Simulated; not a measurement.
## What each level of theory costs: C4H12Si, SMILES C[Si](C)(C)C, on Neoverse N1 cores, threads left to the program

Program: an electronic-structure code. No other job shared the machine, and each run was timed once from launch to exit. Hardware: an Arm Neoverse N1 node (56 of its 64 cores, memory capped at 64 GiB); a node with eight NVIDIA H100 80GB cards and 96 AMD EPYC 7R13 cores; a node with four NVIDIA GB300 Max-Q cards and 144 Grace (Neoverse V2) cores; a node with four NVIDIA GB200 cards and 144 Grace (Neoverse V2) cores. Times and memory are rounded to two significant figures, and ratios are formed from the unrounded values. A row is a single run, so small differences between rows aren't established. System services beside the runs took up to 5 cores (rounded up). Runs with a thread on every core shared the cores with them. Precision is the program's default, which works at lower precision where that pays. Card memory is the largest of readings taken every 0.4 s, so short peaks can be missed, and it isn't given for runs under about 3 s. It shows what a run took, which needn't be the least that it can run in: the program holds more work at once where threads and free memory allow. The program fits or factors the two-electron integrals of a Gaussian basis by default.

The first rung is HF.

Commands are shown without the flags for output files and display.

```
atoms           : 17
electrons       : 50
basis           : cc-pvtz
basis functions : 322
```

Input used:

```yaml
crystal:
  periodic: [false, false, false]
  atoms:
    - { symbol: C, position_ang: [-0.4000, -1.1900, -1.3900] }
    - { symbol: Si, position_ang: [0.0000, 0.0000, 0.0000] }
    - { symbol: C, position_ang: [0.0100, 1.7500, -0.6600] }
    # ... 13 more atoms, left out here ...
    - { symbol: H, position_ang: [1.9400, 0.2800, 1.5200] }
basis:
  gaussian: { orbitals: cc-pvtz }
hamiltonian: { xc: hf }
```

Command for every rung:

```bash
taskset -c 8-63 dft run input.yaml --backend cpu --max-ram 64GiB
```

Lines that stand in the other rungs' inputs in place of, or beside, those above:

```yaml
# PBE
hamiltonian: { xc: pbe }
# r2SCAN
hamiltonian: { xc: r2scan }
# PBE0
hamiltonian: { xc: pbe0 }
# wB97M-V
hamiltonian: { xc: { name: wB97M-V } }
# MP2
correlation: { method: mp2 }
# (no hamiltonian line)
# RPA on PBE0
hamiltonian: { xc: pbe0 }
correlation: { method: rpa }
# CCSD(T)
correlation: { method: ccsd_t }
# (no hamiltonian line)
```

| level | wall time | stage clocks | of them integrals and mean field | outside them | SCF iterations | threads | host memory (GiB) |
| --- | --- | --- | --- | --- | --- | --- | --- |
| HF | 0.79 s | 0.71 s |  | 0.078 s | 12 | 56 | 0.81 |
| PBE | 1.1 s | 0.98 s |  | 0.096 s | 18 | 56 | 0.66 |
| PBE0 | 1.3 s | 1.2 s |  | 0.099 s | 16 | 56 | 0.96 |
| MP2 | 1.6 s | 1.5 s | 1.4 s | 0.091 s | 14 | 56 | 1.0 |
| RPA on PBE0 | 2.6 s | 2.5 s | 2.0 s | 0.13 s | 18 | 56 | 1.2 |
| wB97M-V | 2.9 s | 2.8 s |  | 0.15 s | 15 | 56 | 1.4 |
| CCSD(T) | 55 s | 53 s | 1.7 s | 1.4 s | 21 | 56 | 13 |

The stage clocks are the program's own, summed: integrals and mean field (with any wait for a card to open) and correlated steps. Outside them lie the rest of start-up, exit and work without a clock of its own.

SCF iterations count the mean-field evaluations that the program logged over all starts and steps, those after a first convergence included. Functionals ending in -V hold the non-local VV10 term, a sum over pairs of grid points whose cost follows the grid and not the basis. Correlated methods freeze the cores.

The correlated rungs form their own integrals and mean field, which can cost more than the first rung's, so the added time isn't the cost of correlation alone.

Of the 55 s of CCSD(T), the CCSD cycles take 11 s and (T) 36 s.

The first rung takes only 0.79 s, 0.71 s of it on the stage clocks, in a single run. That is too short to divide by, since fixed costs and noise weigh heavily on it, so no ratios to it are given. The cost of one level against another in a larger system can differ much from what these times suggest.

The same inputs on other machines (1 × H100: dft run input.yaml --backend cuda --devices 1; 1 × GB300: dft run input.yaml --backend cuda --devices 1; 1 × GB200: dft run input.yaml --backend cuda --devices 1). Wall time, with the stage clocks in brackets, then large parts of it, card memory and remarks from the log (those on the input that the first machine's log also gives are left out):

| level | 1 × H100 | 1 × GB300 | 1 × GB200 |
| --- | --- | --- | --- |
| CCSD(T) | 3.6 s (2.4 s; mean field 0.96 s; CCSD cycles 0.48 s; (T) 0.60 s; 21 GiB) | 4.0 s (3.2 s; mean field 2.1 s; CCSD cycles 0.46 s; 22 GiB) | 3.4 s (2.6 s; mean field 1.7 s; CCSD cycles 0.35 s; 22 GiB) |
| HF | 1.7 s (0.66 s) | 1.9 s (1.3 s) | 1.6 s (1.0 s) |
| MP2 | 1.9 s (0.82 s; mean field 0.80 s) | 2.2 s (1.6 s; mean field 1.5 s) | 2.0 s (1.3 s; mean field 1.3 s) |
| PBE | 1.9 s (0.82 s) | 2.8 s (2.2 s) | 2.0 s (1.4 s) |
| PBE0 | 2.0 s (0.88 s) | 3.1 s (2.4 s; 2.9 GiB) | 2.1 s (1.5 s) |
| RPA on PBE0 | 2.7 s (1.5 s; mean field 1.2 s) | 3.6 s (2.9 s; mean field 2.7 s; 3.8 GiB) | 2.6 s (1.9 s; mean field 1.8 s) |
| r2SCAN | 2.1 s (0.99 s) | 3.6 s (3.0 s; 3.0 GiB) | 2.3 s (1.6 s) |
| wB97M-V | 2.5 s (1.4 s) | 5.0 s (4.3 s; 3.3 GiB) | 2.7 s (2.0 s) |

On some of these machines the first rung is short, so ratios to it would be rough, and on cards its stage clocks hold the wait for the card to open.

Question: How long does r2SCAN take on Neoverse N1 cores, threads left to the program?

Answer: 1.9 s, against 0.79 s for the first rung, in 17 SCF iterations against 12; peak host memory 0.79 GiB.
